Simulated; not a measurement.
# CHClNSn radical: an energy map over two coordinates

Computed with an electronic-structure code. Level: UKS PBE0-D4/def2-SVP.

**1. The starting structure**

SMILES `N#[C][SnH][Cl]`, 5 atoms, charge 0, spin multiplicity 2.

Atoms are counted from 1 here; the program's logs count them from 0.

Bond lengths: N1–C2 1.176 Å, C2–Sn3 2.157 Å, Sn3–Cl4 2.380 Å, Sn3–H5 1.755 Å. Angles: N1–C2–Sn3 175.5°, C2–Sn3–Cl4 103.9°, C2–Sn3–H5 105.8°, Cl4–Sn3–H5 107.6°.

Coordinates:

```tsv
atom	x (Å)	y (Å)	z (Å)
N1	1.3218	-1.4868	1.5258
C2	0.8309	-0.7962	0.7099
Sn3	0.0626	0.4334	-0.8875
Cl4	-2.1896	-0.2934	-1.1364
H5	0.0243	2.0695	-0.2531
```

This geometry comes from a loose relaxation at PBE in a small basis, which is not shown.

**3. The grid**

- umbrella angle at Sn3 (between each of its bonds and their common axis; 90 is planar): 11 values from 55.6 to 124.4 °
- change of the bonds Sn3–C2, Sn3–Cl4, Sn3–H5, all alike: 11 values from −0.228 to 0.352 Å

Nothing else is relaxed (all other coordinates rigid). Energies count from the relaxed molecule at the same level. Points are written as (first, second).

(The set-up runs are not shown.)

**4. Point (69.3°, 0.352 Å)**

input.yaml reads:

```yaml
crystal:
  periodic: [false, false, false]
  atoms:
    - { symbol: "N", position_ang: [2.848368, -1.883155, -0.505816] }
    - { symbol: C, position_ang: [1.938221, -1.163416, -0.563038] }
    - { symbol: Sn, position_ang: [0.05501, 0.433278, -0.865618] }
    - { symbol: Cl, position_ang: [-1.466477, -0.577927, -2.859731] }
    - { symbol: H, position_ang: [0.83986, 2.277467, -1.425477] }
magnetization:
  spin_polarized: true
  initial_magnetization: 1
basis:
  gaussian: { orbitals: def2-SVP }
hamiltonian:
  xc: pbe0
  dispersion: d4
output:
  forces: true
```

Command:

```
> dft run input.yaml --threads 1 --pin off --max-ram 2560MiB --backend cpu --events-out ev --progress --plain --runs-dir out
```

**Question.** How long does this run take on 1 thread of Arm Neoverse V1, shared host, and how much memory does it need?

About 5.8 s, with a peak of 0.2 GiB.
